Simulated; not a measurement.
This script for an active-space calculation of BrH with the program, Python API holds a mistake.

Input file `brh.xyz`:
```text
2

Br   -0.59490    0.21495   -0.30084
H     0.59490   -0.21495    0.30084
```

The script, `brh.py`:
```python
"""Active-space calculation on BrH."""

import dft as az


def main() -> None:
    system = az.Crystal.molecule_from_extxyz("brh.xyz")

    setup = (
        system.calculation()
        .correlation(active_electrons=2, active_orbitals=3)
    )
    for method in [None]:
        summary = (setup if method is None else setup.correlation(method)).run(threads=1).report
        space = summary["configurations"]
        state = space["states"][0]
        print(method or "casscf", f"total {summary['free_energy_ev'] / 27.211386246:.6f} Ha, active-space state {state['energy']['hartree']:.6f} Ha, mean field {summary['reference_energy_ev'] / 27.211386246:.6f} Ha")
        print("  determinants", state["n_determinants"], " natural occupations", [round(n, 3) for n in space["natural_occupations"]])


if __name__ == "__main__":
    main()
```

Running `python brh.py` prints:
```text
Traceback (most recent call last):
  File "brh.py", line 22, in <module>
    main()
    ~~~~^^
  File "brh.py", line 14, in main
    summary = (setup if method is None else setup.correlation(method)).run(threads=1).report
              ~~~~~~~~~~~~~~~~~~~~~~~~~~~~~~~~~~~~~~~~~~~~~~~~~~~~~~~~~~~~^^^^^^^^^^^
  ...
dft.RefusalError: invalid value for `correlation`: it needs basis.gaussian or hamiltonian.integrals
```
(Library frames cut from the traceback.)

Why does it end like this?

The fault: no basis is stated. The correction:

```diff
--- before
+++ after
@@ -10,2 +10,3 @@
         system.calculation()
+        .basis(gaussian="def2-SVP")
         .correlation(active_electrons=2, active_orbitals=3)
```

After the fix:

```console
$ python brh.py
casscf total -2572.704951 Ha, active-space state -2572.704951 Ha, mean field -2572.684992 Ha
  determinants 9  natural occupations [1.972, 0.024, 0.004]
```

What to keep in mind:
- Total energies depend on the basis set; only differences at equal settings carry meaning.
- The geometry is a force-field or estimated start, not a minimum of this method, and the basis set is short of its limit. The active space starts as a window about the frontier orbitals and is then optimised, not chosen by chemistry.
- Wall time of the script: 3.3 s on 1 thread of Arm Neoverse V1, on a shared host, peak memory 0.13 GiB.
